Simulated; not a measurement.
**Ts in [Rn] 5f14 6d10 7s2 7p5: an all-electron calculation**

Aim: the levels, the sizes of the orbitals and the parts of the energy of neutral tennessine.

The numbers are computed with a radial shooting solver on a logarithmic mesh, Libxc functionals (Dirac Kohn-Sham, PBE, spin-unpolarised, spherical densities, point nucleus; open shells fill j = l - 1/2 first), except any that are marked as measured or tabulated.

**1. What is computed**

| Property | Result |
| --- | --- |
| element | tennessine (Z = 117) |
| charge | 0 |
| electrons | 117 |
| configuration | [Rn] 5f14 6d10 7s2 7p5 |

In the logs a row gives level, spin channel, occupation and eigenvalue; Etot, Ekin, Encl (electron-nucleus), Eh (Hartree) and Exc are energies, all in hartree; err is the last residual, it the number of iterations.

**2. The calculation**

The run's settings:

```text
Z 117
configuration [Rn] 5f14 6d10 7s2 7p5
relativity Dirac
functional pbe,pbe
spin unpolarised
j_filling energy
nucleus point
c 137.035999084
```

Command:

```
$ python run_ks.py task.json out
```

The same process makes all the runs of this session.

The log of the run:

```text
1s1/2   1   2.0000       -8053.02591483
2s1/2   1   2.0000       -1676.39626417
2p1/2   1   2.0000       -1623.20365705
2p3/2   1   4.0000       -1101.98454484
3s1/2   1   2.0000        -453.62121316
3p1/2   1   2.0000        -430.75293816
3p3/2   1   4.0000        -303.49707414
3d3/2   1   4.0000        -273.34037372
3d5/2   1   6.0000        -253.23586384
4s1/2   1   2.0000        -132.82610370
4p1/2   1   2.0000        -122.12405785
4p3/2   1   4.0000         -85.30926696
4d3/2   1   4.0000         -70.48353145
4d5/2   1   6.0000         -64.94035219
4f5/2   1   6.0000         -45.55764755
4f7/2   1   8.0000         -43.90327129
5s1/2   1   2.0000         -36.33996749
5p1/2   1   2.0000         -31.58115985
5p3/2   1   4.0000         -20.69566598
5d3/2   1   4.0000         -14.30724986
5d5/2   1   6.0000         -12.84334885
5f5/2   1   6.0000          -5.19551505
5f7/2   1   8.0000          -4.86017277
6s1/2   1   2.0000          -7.57767783
6p1/2   1   2.0000          -5.78218665
6p3/2   1   4.0000          -3.23739071
6d3/2   1   4.0000          -1.22427083
6d5/2   1   6.0000          -0.99631203
7s1/2   1   2.0000          -0.88684543
7p1/2   1   2.0000          -0.44835921
7p3/2   1   3.0000          -0.16624367
Etot -53840.09848179132
Ekin 85085.31587601488
Encl -156893.95270715083
Eh 18746.340511544124
Exc -777.8021621994925
err 6.717429704953812e-10
it 15
```

Residual by iteration: 3.2e+01, 2.0e+01, 2.1e+00, 3.0e-01, 3.0e-02, 3.7e-03, 6.5e-04, 3.7e-04, 1.2e-04, 2.4e-05, 4.3e-07, 5.6e-08, 2.9e-08, 6.7e-10, 6.7e-10.

**3. Radial structure**

Sizes of the orbitals, from the radial functions (bohr):

```tsv
level	occupation	energy (eV)	<r>	outermost maximum (interpolated)	90 % within	nodes
1s1/2	2	-219134	0.008827	0.00449	0.0171	0
2s1/2	2	-45617	0.03630	0.0312	0.0593	1
2p1/2	2	-44170	0.02787	0.0197	0.0497	0
2p3/2	4	-29987	0.04239	0.0328	0.0692	0
3s1/2	2	-12343.7	0.09745	0.0911	0.146	2
3p1/2	2	-11721.4	0.09003	0.0827	0.139	1
3p3/2	4	-8258.6	0.1159	0.108	0.174	1
3d3/2	4	-7438.0	0.09854	0.0813	0.154	0
3d5/2	6	-6890.9	0.1053	0.0872	0.162	0
4s1/2	2	-3614.4	0.2096	0.203	0.301	3
4p1/2	2	-3323.2	0.2056	0.197	0.299	2
4p3/2	4	-2321.4	0.2523	0.243	0.364	2
4d3/2	4	-1918.0	0.2431	0.229	0.359	1
4d5/2	6	-1767.1	0.2549	0.241	0.375	1
4f5/2	6	-1239.7	0.2338	0.195	0.355	0
4f7/2	8	-1194.7	0.2393	0.200	0.362	0
5s1/2	2	-988.86	0.4120	0.402	0.580	4
5p1/2	2	-859.37	0.4183	0.405	0.593	3
5p3/2	4	-563.16	0.5074	0.490	0.717	3
5d3/2	4	-389.32	0.5310	0.502	0.763	2
5d5/2	6	-349.49	0.5558	0.525	0.798	2
6s1/2	2	-206.20	0.8185	0.781	1.15	5
6p1/2	2	-157.34	0.8657	0.815	1.22	4
5f5/2	6	-141.38	0.6204	0.552	0.924	1
5f7/2	8	-132.25	0.6348	0.563	0.946	1
6p3/2	4	-88.094	1.082	1.00	1.53	4
6d3/2	4	-33.314	1.312	1.15	1.91	3
6d5/2	6	-27.111	1.399	1.21	2.05	3
7s1/2	2	-24.132	1.870	1.67	2.68	6
7p1/2	2	-12.200	2.212	1.89	3.24	5
7p3/2	3	-4.524	3.194	2.60	4.81	5
```

Radial density 4πr²ρ:

```tsv
r (bohr)	4πr²ρ (e/bohr)
0.000430	52.10
0.000695	80.47
0.00112	119.5
0.00183	167.4
0.00296	210.8
0.00478	228.6
0.00772	206.9
0.0125	182.8
0.0203	217.5
0.0328	233.0
0.0531	201.5
0.0858	245.3
0.139	174.8
0.224	183.2
0.365	83.72
0.590	68.60
0.953	28.39
1.54	11.77
2.49	3.419
4.05	0.6878
6.55	0.05429
```

Radial Coulomb (F) and exchange (G) integrals, eV:

```tsv
integral	shells	value
F0	7p3/2, 7p3/2	7.714
F2	7p3/2, 7p3/2	4.118
F0	7p3/2, 7p1/2	8.884
F2	7p3/2, 7p1/2	4.296
G0	7p3/2, 7p1/2	6.489
G2	7p3/2, 7p1/2	3.641
F0	7p3/2, 7s1/2	9.247
G1	7p3/2, 7s1/2	3.427
F0	7p3/2, 6d5/2	9.629
F2	7p3/2, 6d5/2	2.997
```

X-ray form factor f at sin θ/λ (1/Å): 0.05: 115.29, 0.15: 105.57, 0.25: 94.51, 0.4: 80.21, 0.6: 65.79, 1: 47.22, 1.5: 34.66.

**4. What came out**

```
                        quantity                   value
                    total energy     -53840.0985 hartree
exchange-correlation share of it                  1.44 %
                            −T/E                  1.5803
          highest occupied level        7p3/2, -4.524 eV
    most extended occupied level  7p3/2, <r> = 3.19 bohr
 radius at density 0.001 e/bohr³               4.89 bohr
    maxima of the radial density                       5
```

**Reading.** The radial density shows 5 maxima for 7 occupied principal shells; where shells overlap, one shows as a shoulder or not at all. Relativity lifts −T/E to 1.580. No measured value stands beside this run: past hassium the ground configuration itself is only predicted.

The run behind this took 0.23 s of wall time on one thread (processor not recorded).
